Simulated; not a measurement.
# A Ti vacancy in perovskite SrTiO3, 39 atoms, charge −4

Aim: the barrier for an atom's jump, from a relaxed start and a climbing-image band; single points by other levels frame it (PBEsol and HSE06).

Program: an electronic-structure code, PAW, plane waves. These are calculated values, not measurements.

### Step 1. The starting cell

39 atoms (8 Sr, 7 Ti, 24 O); a = 7.783 Å, b = 7.783 Å, c = 7.783 Å, α = 90.00°, β = 90.00°, γ = 90.00°. All atoms were shaken off their sites by about 0.02 Å along each axis. Defect site 1: (0.250, 0.250, 0.250).

The runs, in order: (2) PBEsol relaxation at the single k point (¼, ¼, ¼), on 1 × NVIDIA GB200 with 8 threads of Arm Neoverse-V2; (3) HSE06 single point at the single k point (¼, ¼, ¼), on 1 × NVIDIA GB200 with 8 threads of Arm Neoverse-V2; (4) PBEsol band at the single k point (¼, ¼, ¼), on 1 × NVIDIA GB200 with 8 threads of Arm Neoverse-V2.

### Step 2. Relaxation of the positions (PBEsol)

in.yaml reads:

```yaml
crystal:
  lattice:
    - [7.782821, 0.000000, 0.000000]
    - [0.000000, 7.782821, 0.000000]
    - [0.000000, 0.000000, 7.782821]
  atoms:
    - { symbol: Sr, position: [0.003854, 0.001364, 0.997042] }
    - { symbol: Sr, position: [0.998128, 0.000722, 0.501378] }
    - { symbol: Sr, position: [0.003438, 0.497925, 0.999236] }
    - { symbol: Sr, position: [0.001125, 0.501097, 0.496162] }
    - { symbol: Sr, position: [0.500351, 0.000173, 0.003807] }
    - { symbol: Sr, position: [0.496325, 0.000290, 0.498227] }
    - { symbol: Sr, position: [0.500195, 0.502691, 0.999341] }
    - { symbol: Sr, position: [0.496633, 0.498616, 0.504145] }
    - { symbol: Ti, position: [0.250707, 0.248550, 0.749578] }
    - { symbol: Ti, position: [0.245886, 0.752078, 0.251636] }
    - { symbol: Ti, position: [0.251676, 0.748858, 0.746356] }
    - { symbol: Ti, position: [0.745425, 0.252212, 0.254884] }
    - { symbol: Ti, position: [0.750316, 0.251190, 0.746587] }
    - { symbol: Ti, position: [0.747969, 0.748039, 0.244808] }
    - { symbol: Ti, position: [0.749202, 0.752107, 0.751372] }
    - { symbol: O, position: [0.246767, 0.251291, 0.995915] }
    - { symbol: O, position: [0.248673, 0.255951, 0.500850] }
    - { symbol: O, position: [0.252649, 0.747015, 0.998889] }
    - { symbol: O, position: [0.249364, 0.748758, 0.501567] }
    - { symbol: O, position: [0.749969, 0.250592, 0.003462] }
    - { symbol: O, position: [0.751283, 0.254144, 0.500523] }
    - { symbol: O, position: [0.749183, 0.752423, 0.999836] }
    - { symbol: O, position: [0.749859, 0.750997, 0.500576] }
    - { symbol: O, position: [0.995492, 0.253412, 0.246509] }
    - { symbol: O, position: [0.999209, 0.251942, 0.747602] }
    - { symbol: O, position: [0.996211, 0.752780, 0.253383] }
    - { symbol: O, position: [0.001962, 0.746359, 0.750672] }
    - { symbol: O, position: [0.503220, 0.254261, 0.251045] }
    - { symbol: O, position: [0.499054, 0.250983, 0.745490] }
    - { symbol: O, position: [0.498084, 0.754666, 0.248512] }
    - { symbol: O, position: [0.499133, 0.749735, 0.749665] }
    - { symbol: O, position: [0.252657, 0.999240, 0.251132] }
    - { symbol: O, position: [0.255196, 0.000057, 0.749722] }
    - { symbol: O, position: [0.251654, 0.501083, 0.249674] }
    - { symbol: O, position: [0.252906, 0.496882, 0.751140] }
    - { symbol: O, position: [0.755611, 0.999805, 0.250190] }
    - { symbol: O, position: [0.745122, 0.001865, 0.752453] }
    - { symbol: O, position: [0.747782, 0.500536, 0.248197] }
    - { symbol: O, position: [0.747839, 0.502223, 0.753691] }
  symmetry: { detect: false }
kpoints:
  mp_grid: { grid: [1, 1, 1], shift: [0.25, 0.25, 0.25] }
hamiltonian:
  xc: pbesol
total_charge: -4
scf:
  occupations: { method: fermi_dirac, width: 0.01 }
relax:
  f_tol: 0.03
  max_steps: 80
  escape_saddle: false
  adjacent_minimum: "off"
output:
  forces: true
  eigenvalues: true
  populations: true
  charged_corrections: { epsilon: 300 }
```

On the command line:

```console
> dft run in.yaml --threads 8 --pin off --max-ram 118750MiB --runs-dir r --events-out ev --progress --plain --backend cuda --devices 0, --max-vram 170GiB
```

The log of the run:

```text
Pseudopotentials: kind: paw
Functional definition: PBEsol
  exchange = pbesol_x
  correlation = pbesol_c
Crystal: 39 atoms, lattice volume = 471.423 Å³
Basis set: ecut = 420 eV, 9171 PW (Γ), exchange–correlation on 108×108×108 points (8 copies of the dense FFT grid, shifted against one another)
Bands: 195, of which v1, the nominal top of the filled ones, is band 156 counted from 1 (155 counted from 0)
Symmetry: 1 space group operations
k-points: 1
Non-local potential: Sr, projectors of the file, l = 0: 3, l = 1: 2, l = 2: 2
Non-local potential: Ti, projectors of the file, l = 0: 3, l = 1: 2, l = 2: 3, l = 3: 1
Non-local potential: O, projectors of the file, l = 0: 2, l = 1: 2, l = 2: 1
PAW form: soft (Blöchl's): semilocal exchange-correlation on the pseudo side does not see the compensation charge
PAW frozen core: Sr, regenerated for the run's functional, and the local potential with it (the file was generated under x = pbe(κ = 0.804, μ = 0.2195149727645171), c = pbe(β = 0.06672455060314922))
PAW frozen core: Ti, regenerated for the run's functional, and the local potential with it (the file was generated under x = pbe(κ = 0.804, μ = 0.2195149727645171), c = pbe(β = 0.06672455060314922))
PAW frozen core: O, regenerated for the run's functional, and the local potential with it (the file was generated under x = pbe(κ = 0.804, μ = 0.2195149727645171), c = pbe(β = 0.06672455060314922))
PAW one-centre angular grid: Sr, 110 points (default); XC on 64 Gauss nodes
PAW one-centre angular grid: Ti, 590 points (default); XC on 64 Gauss nodes
PAW one-centre angular grid: O, 110 points (default); XC on 64 Gauss nodes
Initial density: superposition of atomic densities (neutral atoms scaled as one to the charged cell's electrons: chi_scale 0, normalization atom), corrected by the library's trained network
Initial wavefunctions: pseudopotential atomic-orbital guess
Functional: x = pbesol(κ = 0.804, μ = 0.12345679012345678), c = pbesol(β = 0.046)
SCF iter   1: F=—  HF=-58731.765167 eV  |F-HF|=—  |Δ(HF+E_count)|=         —  Δρ=4.27e-2  dr2=1.45e1  ethr=1.77e-3  ⟨swp⟩=6.0  Hψ=871  notcnv=0  defer=13
preconditioner: auto → Resta (q_TF=auto, 2.547 Å⁻¹)  ε∞=5.3  [insulator: Δε(μ)=2.590 eV  Ē_g=12.741 eV  σ=0.010 eV  W_gap=1.00  n_scr=122 (ndim 8)  ℏωp=26.5 eV  f_vac=0.002  D(μ)=0.00/eV (n_scr^D=0)  ε∞_Penn≈5.3]
SCF iter   2: F=—  HF=-58728.955827 eV  |F-HF|=—  |Δ(HF+E_count)|=    2.81e0  Δρ=1.54e-2  dr2=3.16e0  ethr=1.77e-3  ⟨swp⟩=3.0  Hψ=308  notcnv=0  defer=33
SCF iter   3: F=—  HF=-58728.227329 eV  |F-HF|=—  |Δ(HF+E_count)|=   7.28e-1  Δρ=4.83e-3  dr2=3.00e-1  ethr=1.01e-3  ⟨swp⟩=3.0  Hψ=249  notcnv=0  defer=33
SCF iter   4: F=—  HF=-58728.145548 eV  |F-HF|=—  |Δ(HF+E_count)|=   8.18e-2  Δρ=1.59e-3  dr2=2.07e-2  ethr=9.61e-5  ⟨swp⟩=4.0  Hψ=473  notcnv=0  defer=35
SCF iter   5: F=—  HF=-58728.141977 eV  |F-HF|=—  |Δ(HF+E_count)|=   3.57e-3  Δρ=3.59e-4  dr2=8.16e-4  ethr=6.64e-6  ⟨swp⟩=5.0  Hψ=272  notcnv=0  defer=35
SCF iter   6: F=—  HF=-58728.142211 eV  |F-HF|=—  |Δ(HF+E_count)|=   2.34e-4  Δρ=1.36e-4  dr2=8.75e-5  ethr=2.62e-7  ⟨swp⟩=2.0  Hψ=350  notcnv=0  defer=35
SCF iter   7: F=-58728.142235 eV  HF=-58728.142239 eV  |F-HF|=4.48e-6  |Δ(HF+E_count)|=   2.87e-5  Δρ=6.22e-5  dr2=1.68e-5  ethr=7.21e-9  ⟨swp⟩=18.0  Hψ=1352  notcnv=0
SCF 1 converged in 7 iterations: F = -58728.142235 eV  dr2 = 1.68e-5
relax step   1: F+E_penalty+E_count = -58728.14223479 eV  Δ(F+E_penalty+E_count) = +0.000e0 eV  max|allowed force component| = 2.995e0 eV/Å  Δτ_max = 0.0000 Å  (7 SCF iters, dr2 threshold 2.25e-5 eV, accepted)
Initial density: handed on by an earlier stage of this run
Initial wavefunctions: those handed on with the density
iter 1 solved again at ethr=1.06e-3 eV; its pass at ethr=3.10e-3 eV (dr2=3.31e0 eV) is discarded
SCF iter   1: F=—  HF=-58731.709868 eV  |F-HF|=—  |Δ(HF+E_count)|=         —  Δρ=2.02e-2  dr2=3.32e0  ethr=1.06e-3  ⟨swp⟩=1.0  Hψ=802  notcnv=0  defer=27
preconditioner: auto → Resta (q_TF=auto, 2.547 Å⁻¹)  ε∞=5.4  [insulator: Δε(μ)=2.639 eV  Ē_g=12.642 eV  σ=0.010 eV  W_gap=1.00  n_scr=122 (ndim 8)  ℏωp=26.5 eV  f_vac=0.002  D(μ)=0.00/eV (n_scr^D=0)  ε∞_Penn≈5.4]
SCF iter   2: F=—  HF=-58731.163497 eV  |F-HF|=—  |Δ(HF+E_count)|=   5.46e-1  Δρ=6.95e-3  dr2=6.32e-1  ethr=1.06e-3  ⟨swp⟩=2.0  Hψ=244  notcnv=0  defer=27
SCF iter   3: F=—  HF=-58731.018208 eV  |F-HF|=—  |Δ(HF+E_count)|=   1.45e-1  Δρ=2.01e-3  dr2=7.09e-2  ethr=2.03e-4  ⟨swp⟩=2.0  Hψ=325  notcnv=0  defer=33
SCF iter   4: F=—  HF=-58731.001462 eV  |F-HF|=—  |Δ(HF+E_count)|=   1.67e-2  Δρ=8.41e-4  dr2=4.56e-3  ethr=2.27e-5  ⟨swp⟩=3.0  Hψ=270  notcnv=0  defer=33
SCF iter   5: F=—  HF=-58731.000591 eV  |F-HF|=—  |Δ(HF+E_count)|=   8.71e-4  Δρ=2.18e-4  dr2=2.82e-4  ethr=1.46e-6  ⟨swp⟩=2.0  Hψ=319  notcnv=0  defer=33
SCF iter   6: F=-58731.000563 eV  HF=-58731.000577 eV  |F-HF|=1.35e-5  |Δ(HF+E_count)|=   1.40e-5  Δρ=9.25e-5  dr2=2.86e-5  ethr=3.21e-8  ⟨swp⟩=15.0  Hψ=1151  notcnv=0
SCF 2 converged in 6 iterations: F = -58731.000563 eV  dr2 = 2.86e-5
relax step   2: F+E_penalty+E_count = -58731.00056326 eV  Δ(F+E_penalty+E_count) = -2.858e0 eV  max|allowed force component| = 7.320e-1 eV/Å  Δτ_max = 0.1950 Å  (6 SCF iters, dr2 threshold 1.00e-4 eV, accepted)
SCF iter   1: F=—  HF=-58731.200979 eV  |F-HF|=—  |Δ(HF+E_count)|=         —  Δρ=5.60e-3  dr2=2.40e-1  ethr=8.52e-4  ⟨swp⟩=4.0  Hψ=351  notcnv=0  defer=33
preconditioner: auto → Resta (q_TF=auto, 2.547 Å⁻¹)  ε∞=5.4  [insulator: Δε(μ)=2.355 eV  Ē_g=12.572 eV  σ=0.010 eV  W_gap=1.00  n_scr=122 (ndim 8)  ℏωp=26.5 eV  f_vac=0.002  D(μ)=0.00/eV (n_scr^D=0)  ε∞_Penn≈5.4]
SCF iter   2: F=—  HF=-58731.167688 eV  |F-HF|=—  |Δ(HF+E_count)|=   3.33e-2  Δρ=2.01e-3  dr2=4.85e-2  ethr=7.69e-5  ⟨swp⟩=2.0  Hψ=251  notcnv=0  defer=33
[... from here the SCF cycle lines were not kept, up to the last twenty ...]
relax step   3: F+E_penalty+E_count = -58731.15629436 eV  Δ(F+E_penalty+E_count) = -1.557e-1 eV  max|allowed force component| = 2.664e-1 eV/Å  Δτ_max = 0.0583 Å  (6 SCF iters, dr2 threshold 3.35e-5 eV, accepted)
[... from here on, the SCF cycles and remarks between the steps are left out ...]
relax step   4: F+E_penalty+E_count = -58731.17864339 eV  Δ(F+E_penalty+E_count) = -2.235e-2 eV  max|allowed force component| = 2.997e-1 eV/Å  Δτ_max = 0.0684 Å  (6 SCF iters, dr2 threshold 4.44e-6 eV, accepted)
relax step   5: F+E_penalty+E_count = -58731.24062507 eV  Δ(F+E_penalty+E_count) = -6.198e-2 eV  max|allowed force component| = 6.533e-1 eV/Å  Δτ_max = 0.1940 Å  (6 SCF iters, dr2 threshold 1.19e-5 eV, accepted)
relax step   6: F+E_penalty+E_count = -58731.33070184 eV  Δ(F+E_penalty+E_count) = -9.008e-2 eV  max|allowed force component| = 5.503e-1 eV/Å  Δτ_max = 0.0462 Å  (6 SCF iters, dr2 threshold 1.00e-4 eV, accepted)
relax step   7: F+E_penalty+E_count = -58731.60992206 eV  Δ(F+E_penalty+E_count) = -2.792e-1 eV  max|allowed force component| = 1.551e-1 eV/Å  Δτ_max = 0.2000 Å  (6 SCF iters, dr2 threshold 1.00e-4 eV, accepted)
relax step   8: F+E_penalty+E_count = -58731.69649379 eV  Δ(F+E_penalty+E_count) = -8.657e-2 eV  max|allowed force component| = 3.178e-1 eV/Å  Δτ_max = 0.2000 Å  (7 SCF iters, dr2 threshold 1.91e-6 eV, accepted)
relax step   9: F+E_penalty+E_count = -58731.68636245 eV  Δ(F+E_penalty+E_count) = +1.013e-2 eV  max|allowed force component| = 2.884e-1 eV/Å  Δτ_max = 0.1077 Å  (6 SCF iters, dr2 threshold 8.02e-6 eV, rejected (line search))
relax step  10: F+E_penalty+E_count = -58731.73535648 eV  Δ(F+E_penalty+E_count) = -3.886e-2 eV  max|allowed force component| = 5.607e-2 eV/Å  Δτ_max = 0.0539 Å  (8 SCF iters, accepted)
SCF iter   1: F=—  HF=-58731.744830 eV  |F-HF|=—  |Δ(HF+E_count)|=         —  Δρ=2.90e-3  dr2=2.05e-2  ethr=7.43e-5  ⟨swp⟩=3.0  Hψ=514  notcnv=0  defer=34
preconditioner: auto → Resta (q_TF=auto, 2.547 Å⁻¹)  ε∞=5.5  [insulator: Δε(μ)=2.323 eV  Ē_g=12.455 eV  σ=0.010 eV  W_gap=1.00  n_scr=122 (ndim 8)  ℏωp=26.5 eV  f_vac=0.003  D(μ)=0.00/eV (n_scr^D=0)  ε∞_Penn≈5.5]
SCF iter   2: F=—  HF=-58731.740813 eV  |F-HF|=—  |Δ(HF+E_count)|=   4.02e-3  Δρ=1.47e-3  dr2=5.60e-3  ethr=6.57e-6  ⟨swp⟩=2.0  Hψ=230  notcnv=0  defer=34
SCF iter   3: F=—  HF=-58731.739940 eV  |F-HF|=—  |Δ(HF+E_count)|=   8.73e-4  Δρ=1.90e-4  dr2=1.86e-4  ethr=1.80e-6  ⟨swp⟩=2.0  Hψ=295  notcnv=0  defer=34
SCF iter   4: F=—  HF=-58731.739434 eV  |F-HF|=—  |Δ(HF+E_count)|=   5.05e-4  Δρ=6.08e-5  dr2=1.81e-5  ethr=5.97e-8  ⟨swp⟩=2.0  Hψ=233  notcnv=0  defer=34
SCF iter   5: F=—  HF=-58731.740100 eV  |F-HF|=—  |Δ(HF+E_count)|=   6.65e-4  Δρ=1.78e-5  dr2=1.24e-6  ethr=5.79e-9  ⟨swp⟩=2.0  Hψ=313  notcnv=0  defer=34
SCF iter   6: F=—  HF=-58731.740100 eV  |F-HF|=—  |Δ(HF+E_count)|=   9.87e-8  Δρ=5.10e-6  dr2=1.13e-7  ethr=3.97e-10  ⟨swp⟩=2.0  Hψ=307  notcnv=0  defer=34
SCF iter   7: F=-58731.740100 eV  HF=-58731.740100 eV  |F-HF|=3.01e-9  |Δ(HF+E_count)|=  4.07e-10  Δρ=1.38e-6  dr2=8.15e-9  ethr=3.21e-11  ⟨swp⟩=14.0  Hψ=951  notcnv=0
SCF 11 converged in 7 iterations: F = -58731.740100 eV  dr2 = 8.15e-9
relax step  11: F+E_penalty+E_count = -58731.74009986 eV  Δ(F+E_penalty+E_count) = -4.743e-3 eV  max|allowed force component| = 2.945e-2 eV/Å  Δτ_max = 0.0451 Å  (7 SCF iters, accepted)
SCF converged after 7 iterations
Free energy (F): -58731.740100 eV
Harris-Foulkes:  -58731.740100 eV  (|F-HF|=3.01e-9)
Internal energy: -58731.740100 eV  (E = F + TS)
E sigma→0 (E₀):  -58731.740100 eV
Fermi energy:    10.815539 eV
--- Per-component energies (eV) ---
  E_band       = -1560.203141
  E_kinetic    = 8176.113866
  E_local      = -18806.565266  (includes V_loc(G=0)·N_el)
  E_nonlocal   = 2829.052808
  E_hartree    = 6544.300668
  E_xc         = -3869.945515
  E_vxc        = -4480.665880  (∫ρ·V_xc dr)
  E_paw        = -31960.750297  (= ΣΔE_a)
  E_vpaw       = -2366.799365  (= ΣTr[D̂ρ^β])
  E_aug_tail   = 0.059311  (compensation charges beyond the density's cutoff)
  E_ewald      = -21646.903054
  E_core_change = 2.897379  (= ΣΔE_core)
  E_smearing   = -0.000000  (= −TS)
  E_closure    = 0.000000  (closes the sum)
  E_deformation_potential = -79.973225  (in the stress; not in F)
  Σ components = -58731.740100   (vs F -58731.740100, Δ=0.00e0)
--- Forces (eV/Å), atoms counted from 1 ---
  atom   1  Sr    -0.01350628     0.00702656     0.00233093
  atom   2  Sr    -0.00514717    -0.00475122    -0.00029458
  atom   3  Sr    -0.00212100    -0.00602925     0.00130804
  atom   4  Sr    -0.00469985    -0.00118692     0.00550002
  atom   5  Sr    -0.00076473    -0.01030898     0.00263074
  atom   6  Sr    -0.00090849    -0.00674603     0.00058006
  atom   7  Sr    -0.00171185     0.00986822    -0.01230593
  atom   8  Sr     0.00306235     0.00246001    -0.00400370
  atom   9  Ti     0.00268756     0.01093874    -0.00473262
  atom  10  Ti     0.00913529     0.01010993    -0.01019484
  atom  11  Ti     0.00611716    -0.00008028    -0.00645612
  atom  12  Ti     0.02835246    -0.00558340     0.00173906
  atom  13  Ti     0.00740520     0.00269608     0.00685487
  atom  14  Ti     0.00930208     0.02945027     0.00790536
  atom  15  Ti    -0.01108222    -0.01542522    -0.00825368
  atom  16  O      0.00708516     0.00260011     0.00092618
  atom  17  O      0.01318555     0.00191941     0.00493385
  atom  18  O     -0.00373238     0.00042960     0.00565266
  atom  19  O      0.00482052    -0.00625668    -0.00103215
  atom  20  O     -0.01063984     0.00434525     0.01096303
  atom  21  O     -0.00252181     0.00821087    -0.00339729
  atom  22  O      0.00769788     0.00447610     0.01921595
  atom  23  O      0.00170410     0.00946772     0.00120078
  atom  24  O     -0.02318908    -0.01593839     0.00009186
  atom  25  O      0.00014298     0.01104021     0.00052910
  atom  26  O      0.00149265    -0.00749335     0.00286003
  atom  27  O      0.00333484    -0.00459054     0.00900476
  atom  28  O     -0.00537637    -0.00386976    -0.00661570
  atom  29  O     -0.01262129    -0.00258812    -0.00267856
  atom  30  O     -0.00298102    -0.00560674    -0.00542478
  atom  31  O     -0.00969115     0.00051191    -0.00236552
  atom  32  O      0.01028993    -0.01345214     0.00164551
  atom  33  O      0.00112395    -0.00144167     0.00240705
  atom  34  O      0.01086419    -0.00706536    -0.00039186
  atom  35  O     -0.00070307    -0.00026577    -0.00333024
  atom  36  O     -0.00405166    -0.00894469    -0.01296220
  atom  37  O     -0.00312865     0.01157851     0.00483096
  atom  38  O     -0.01193477     0.00267949    -0.01210732
  atom  39  O      0.00268616    -0.00221053     0.00342375
  max |Σ_I F_I| component: 2.61e-5 eV/Å
--- Charged-cell corrections in eV (Makov–Payne, q = -4.000 e, ε = 300.000) ---
  F (periodic)     = -58731.740100  (uncorrected; the corrections below are reported, never added to it)
  E_corr1          = +0.139987  (monopole, q²α_M/2εL)
  F Makov-Payne    = -58731.600113  (F + E_corr1; no measured alignment; for a localised charge, not one spread in a band: unchecked)
--- Band table (eV) ---
  k-point 0: bands = [... 144 lower levels ..., "8.4773", "8.6062", "8.6565", "8.7337", "8.7617", "8.8192", "8.8967", "8.9663", "9.0307", "9.0821", "9.4052", "9.6598", "11.9717", "12.0026", "12.0556", "12.4914", "12.5341", "12.6390", "12.7255", "12.8033", "12.8719", "12.9254", "12.9901", "13.0396", ... 27 higher levels ...]
--- Relaxed structure (11 steps of the walk, 10 accepted, 0 SCFs on fresh bases) ---
  F+E_penalty+E_count = -58731.74009986 eV   max|allowed force component| = 2.945e-2 eV/Å
  atoms:
    - { symbol: Sr, position: [0.017117404961793932, 0.028132663848356505, 1.0295888398278665] }
    - { symbol: Sr, position: [1.0192164344550916, 0.03142597104371093, 0.48694289281916076] }
    - { symbol: Sr, position: [0.02152745505302197, 0.4866584357061807, 1.0233644564088016] }
    - { symbol: Sr, position: [0.0009123841634623754, 0.494971399282557, 0.5034942070423747] }
[... 1 atom left out ...]
    - { symbol: Sr, position: [0.4927204789651311, -0.002987856370250544, 0.477571756725119] }
[... 9 atoms left out ...]
    - { symbol: O, position: [0.2589916074690272, 0.23830152157512505, 0.9828546924459879] }
    - { symbol: O, position: [0.2248580129730172, 0.281515814593449, 0.5155402406378002] }
[... 6 atoms left out ...]
    - { symbol: O, position: [0.984507916271384, 0.2700801763000936, 0.24227696383393493] }
[... 3 atoms left out ...]
    - { symbol: O, position: [0.5147113625534646, 0.22437209420551937, 0.2679612063187671] }
[... 3 atoms left out ...]
    - { symbol: O, position: [0.23636312227228748, 0.9854576717426865, 0.26549652186178585] }
[... 1 atom left out ...]
    - { symbol: O, position: [0.2799208431744912, 0.5204980343001666, 0.2165374459151701] }
[... 5 atoms left out; the next input holds them all, rounded ...]
--- Löwdin populations: 39 sites ---
  site symbol       q [e]
     0     Sr      8.2942
     1     Sr      8.2979
     2     Sr      8.2983
     3     Sr      8.2971
     4     Sr      8.2989
     5     Sr      8.2967
     6     Sr      8.2969
     7     Sr      8.2941
     8     Ti     10.9557
     9     Ti     10.9552
    10     Ti     10.9041
    11     Ti     10.9541
    12     Ti     10.9090
    13     Ti     10.9066
    14     Ti     10.8786
    15      O      6.9953
    16      O      6.9832
    17      O      6.9124
    18      O      6.9156
    19      O      6.9107
    20      O      6.9111
    21      O      6.8480
    22      O      6.8733
    23      O      6.9945
    24      O      6.9151
    25      O      6.9082
    26      O      6.8634
    27      O      6.9892
    28      O      6.9138
    29      O      6.9103
    30      O      6.8724
    31      O      6.9976
    32      O      6.9154
    33      O      6.9829
    34      O      6.9048
    35      O      6.9289
    36      O      6.8501
    37      O      6.9121
    38      O      6.8927
  spilling = 0.009814 (of n_electrons = 312.000000)
```

Run time: 5.5 s. Hardware: 1 × NVIDIA GB200 with 8 threads of Arm Neoverse-V2, shared host; peak host memory 1.7 GiB.

Recorded steps of the relaxation:

| accepted step | energy change (eV) | largest force component (eV/Å) | SCF cycles |
| --- | --- | --- | --- |
| 1 | 0.000 | 2.995 | 7 |
| 2 | -2.858 | 0.732 | 6 |
| 3 | -3.014 | 0.266 | 6 |
| 4 | -3.036 | 0.300 | 6 |
| 5 | -3.098 | 0.653 | 6 |
| 6 | -3.188 | 0.550 | 6 |
| 7 | -3.468 | 0.155 | 6 |
| 8 | -3.554 | 0.318 | 7 |
| 9 | -3.593 | 0.056 | 8 |
| 10 | -3.598 | 0.029 | 7 |

Largest shifts, less the median shift:

| atom | shift (Å) | dx | dy | dz |
| --- | --- | --- | --- | --- |
| O27 | 0.438 | 0.000 | 0.289 | -0.329 |
| Sr8 | 0.402 | -0.153 | -0.206 | -0.310 |
| O18 | 0.394 | -0.291 | 0.263 | -0.040 |
| O22 | 0.380 | 0.307 | 0.223 | 0.021 |
| O34 | 0.378 | 0.217 | 0.161 | -0.264 |
| O31 | 0.370 | 0.036 | -0.149 | 0.337 |
| O23 | 0.358 | -0.278 | -0.223 | 0.032 |
| O39 | 0.358 | 0.295 | 0.028 | 0.199 |

The shell about the vacant site (Å):

| atom | before (Å) | after (Å) | own shift (Å) |
| --- | --- | --- | --- |
| O32 | 1.952 | 2.065 | 0.200 |
| O24 | 1.981 | 2.073 | 0.159 |
| O28 | 1.971 | 2.075 | 0.282 |
| O16 | 1.978 | 2.082 | 0.172 |
| O17 | 1.953 | 2.090 | 0.295 |
| O34 | 1.954 | 2.134 | 0.371 |
| Sr8 | 3.368 | 2.982 | 0.401 |
| Sr1 | 3.360 | 3.035 | 0.344 |

At the single k point (¼, ¼, ¼) the filled levels end at 9.660 eV and the empty ones begin at 11.972 eV, a spacing of 2.31 eV.

[end of part 1 of 2]
